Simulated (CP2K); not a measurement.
# GeF2 (SMILES [F][Ge][F]): PM6

What is the energy difference between two shapes of GeF2 at PM6? 

Program for the calculation: CP2K 2026.2.

3 further runs of the same task are left out: 1 that didn't finish, 2 set aside as unsound or not needed.

## 1. The system as given

The species is GeF2 (3 atoms), meant as a singlet with charge 0. SMILES: `[F][Ge][F]`. The shape comes from GFN2-xTB, which is rough for such elements, and wasn't checked as a minimum.

Bond lengths: Ge1–F2 1.800 Å, Ge1–F3 1.798 Å. Angles: F2–Ge1–F3 94.7°.

## 2. Energy and forces at PM6

job.inp

```
&GLOBAL
   PROJECT_NAME job
   RUN_TYPE ENERGY_FORCE
   PRINT_LEVEL MEDIUM
&END GLOBAL
&FORCE_EVAL
   METHOD QUICKSTEP
   &DFT
      CHARGE 0
      MULTIPLICITY 1
      # Quickstep
      &QS
         METHOD PM6
         EPS_DEFAULT 1.0E-10
         &SE
            &COULOMB
               CUTOFF [angstrom] 50
               RC_RANGE [angstrom] 0
            &END COULOMB
            &EXCHANGE
               CUTOFF [angstrom] 50
               RC_RANGE [angstrom] 0
            &END EXCHANGE
         &END SE
      &END QS
      &POISSON
         PERIODIC NONE
         POISSON_SOLVER ANALYTIC
      &END POISSON
      # self-consistent field
      &SCF
         SCF_GUESS ATOMIC
         EPS_SCF 1.0E-07
         MAX_SCF 40
         &OT ON
            MINIMIZER CG
            PRECONDITIONER FULL_ALL
         &END OT
         &OUTER_SCF
            EPS_SCF 1.0E-07
            MAX_SCF 10
         &END OUTER_SCF
      &END SCF
      # extra output
      &PRINT
         &MOMENTS
            PERIODIC F
            REFERENCE COM
            MAX_MOMENT 1
         &END MOMENTS
         &MO_CUBES
            NLUMO 1
            NHOMO -1
            WRITE_CUBE F
         &END MO_CUBES
         &HIRSHFELD OFF
         &END HIRSHFELD
      &END PRINT
   &END DFT
   # structure
   &SUBSYS
      &CELL
         ABC [angstrom] 12.6 10 11.2
         PERIODIC NONE
      &END CELL
      &COORD
         Ge     0.004500    -0.007920    -0.812340
         F      1.320810    -0.018750     0.415140
         F     -1.325320     0.026670     0.397200
      &END COORD
      &TOPOLOGY
         &CENTER_COORDINATES
         &END CENTER_COORDINATES
      &END TOPOLOGY
   &END SUBSYS
   # extra output
   &PRINT
      &FORCES ON
      &END FORCES
   &END PRINT
&END FORCE_EVAL
```

Command:

```bash
$ OMP_NUM_THREADS=1 cp2k.psmp -i job.inp > job.out 2>&1
```

The program printed, cut to the lines that bear on the results:

```text
CP2K| version string:                                       CP2K version 2026.2
[...]
 GLOBAL| Method name                                                        CP2K
[...]
 GLOBAL| Run type                                                   ENERGY_FORCE
[...]
                             - Atoms:                                          3
[...]
                             - Spherical basis functions:                     12
[...]
 Number of electrons:                                                         18
[...]
     1 OT CG       0.15E+00    0.0     0.34376299       -36.0675599625 -3.61E+01
[...]
    25 OT CG       0.14E+00    0.0     0.00000006       -37.6368094577 -1.92E-13
  *** SCF run converged in    25 steps ***
  Core-core repulsion energy [eV]:                            590.84151319037699
  Core Hamiltonian energy [eV]:                             -1758.44404949868408
  Two-electron integral energy [eV]:                          286.90573403893387
  Electronic energy [eV]:                                   -1614.99118247921706
  Total energy [eV]:                                        -1024.14966928884019
  Atomic reference energy [eV]:                              1018.50714975029030
  Heat of formation [kcal/mol]:                              -130.11960202050639
[...]
 SE_DIPOLE| Moment [Debye]         -0.01870771       0.04420755       4.54570870
 SE_DIPOLE| Derivative [a.u.]       0.00000000       0.00000000       0.00000000
 *** WARNING in qs_scf_post_se.F:140 :: Printing of MO cube files not ***
 *** implemented for Semi-Empirical method.                           ***
 ENERGY| Total FORCE_EVAL ( QS ) energy [hartree]            -37.636809457674190
 FORCES| Atomic forces [hartree/bohr]
 FORCES|   Atom     x               y               z               |f|
 FORCES|      1  3.07461468E-04  2.73900551E-04  2.89200647E-02   2.89229960E-02
 FORCES|      2 -1.19210707E-02  6.29695847E-05 -1.47552008E-02   1.89692341E-02
 FORCES|      3  1.16136092E-02 -3.36870136E-04 -1.41648639E-02   1.83202830E-02
 FORCES| Sum     1.11022302E-16 -6.93889390E-18  1.11022302E-16
 FORCES| Total atomic force                                       1.57162500E-16
[...]
```

Wall time 0.51 s (1 thread of Arm Neoverse V1, shared host).

## 3. The distorted shape

calc.inp

```
&FORCE_EVAL
 METHOD QS
 &DFT
  # Quickstep
  &QS
   METHOD PM6
   EPS_DEFAULT 1.0E-10
   &SE
    &COULOMB
     CUTOFF [angstrom] 50
     RC_RANGE [angstrom] 0
    &END
    &EXCHANGE
     CUTOFF [angstrom] 50
     RC_RANGE [angstrom] 0
    &END
   &END
  &END
  &POISSON
   PERIODIC NONE
   POISSON_SOLVER ANALYTIC
  &END
  # SCF settings
  &SCF
   SCF_GUESS ATOMIC
   EPS_SCF 1.0E-07
   MAX_SCF 40
   &OT
    MINIMIZER CG
    PRECONDITIONER FULL_ALL
   &END
   &OUTER_SCF
    EPS_SCF 1.0E-07
    MAX_SCF 10
   &END
  &END
  &PRINT
   &MOMENTS
    PERIODIC F
    REFERENCE COM
    MAX_MOMENT 1
   &END
   &MO_CUBES
    NLUMO 1
    NHOMO -1
    WRITE_CUBE F
   &END
   &HIRSHFELD OFF
   &END
  &END
 &END
 &SUBSYS
  &CELL
   ABC 12.6 10.1 11.2
   PERIODIC NONE
  &END
  &COORD
   Ge    -0.015397     0.006359    -0.823644
   F      1.259628    -0.050973     0.417055
   F     -1.346449     0.041363     0.385892
  &END
  &TOPOLOGY
   &CENTER_COORDINATES
   &END
  &END
 &END
 # extra output
 &PRINT
  &FORCES ON
  &END
 &END
&END
&GLOBAL
 PROJECT_NAME calc
 RUN_TYPE ENERGY_FORCE
 PRINT_LEVEL MEDIUM
&END
```

Command:

```bash
$ OMP_NUM_THREADS=1 cp2k.psmp -i calc.inp > calc.out 2>&1
```

The program printed, cut to the lines that bear on the results:

```text
CP2K| version string:                                       CP2K version 2026.2
[...]
 GLOBAL| Method name                                                        CP2K
[...]
 GLOBAL| Run type                                                   ENERGY_FORCE
[...]
                             - Atoms:                                          3
[...]
                             - Spherical basis functions:                     12
[...]
 Number of electrons:                                                         18
[...]
     1 OT CG       0.15E+00    0.0     0.34152881       -36.0753751939 -3.61E+01
[...]
    24 OT CG       0.21E+00    0.0     0.00000008       -37.6371496859 -2.84E-13
  *** SCF run converged in    24 steps ***
  Core-core repulsion energy [eV]:                            595.08387444985294
  Core Hamiltonian energy [eV]:                             -1758.17605502394645
  Two-electron integral energy [eV]:                          277.86650641006037
  Electronic energy [eV]:                                   -1619.24280181891618
  Total energy [eV]:                                        -1024.15892736906335
  Atomic reference energy [eV]:                              1018.50714975029030
  Heat of formation [kcal/mol]:                              -130.33309843923905
[...]
 SE_DIPOLE| Moment [Debye]         -0.16734491      -0.03901039       4.52827513
 SE_DIPOLE| Derivative [a.u.]       0.00000000       0.00000000       0.00000000
 *** WARNING in qs_scf_post_se.F:140 :: Printing of MO cube files not ***
 *** implemented for Semi-Empirical method.                           ***
 ENERGY| Total FORCE_EVAL ( QS ) energy [hartree]            -37.637149685876949
 FORCES| Atomic forces [hartree/bohr]
 FORCES|   Atom     x               y               z               |f|
 FORCES|      1 -5.33929749E-03 -6.09771037E-05  2.51538078E-02   2.57143124E-02
 FORCES|      2 -6.12499096E-03  3.19890035E-04 -1.04424169E-02   1.21104052E-02
 FORCES|      3  1.14642885E-02 -2.58912931E-04 -1.47113909E-02   1.86526665E-02
 FORCES| Sum    -2.22044605E-16  6.93889390E-18 -1.11022302E-16
 FORCES| Total atomic force                                       2.48350370E-16
[...]
```

It took 0.49 s on 1 thread of Arm Neoverse V1, shared host.

## 4. Outcome

At PM6:

```
                                                  quantity            value
                                 first shape: total energy     -37.63681 Eh
                                first shape: dipole moment           4.55 D
    first shape: heat of formation at this unrelaxed shape  -130.1 kcal/mol
                     first shape: largest force on an atom       1.487 eV/Å
                             distorted shape: total energy     -37.63715 Eh
                            distorted shape: dipole moment           4.53 D
distorted shape: heat of formation at this unrelaxed shape  -130.3 kcal/mol
                 distorted shape: largest force on an atom       1.322 eV/Å
                    energy change with the atoms displaced        -0.009 eV
```

In words: With the atoms displaced the energy falls by 0.01 eV (0.9 kJ/mol). The first shape isn't relaxed at this level, so the change isn't measured from a minimum. The largest force (first shape) is 1.49 eV/Å: the shape isn't a stationary point for this species at this level.
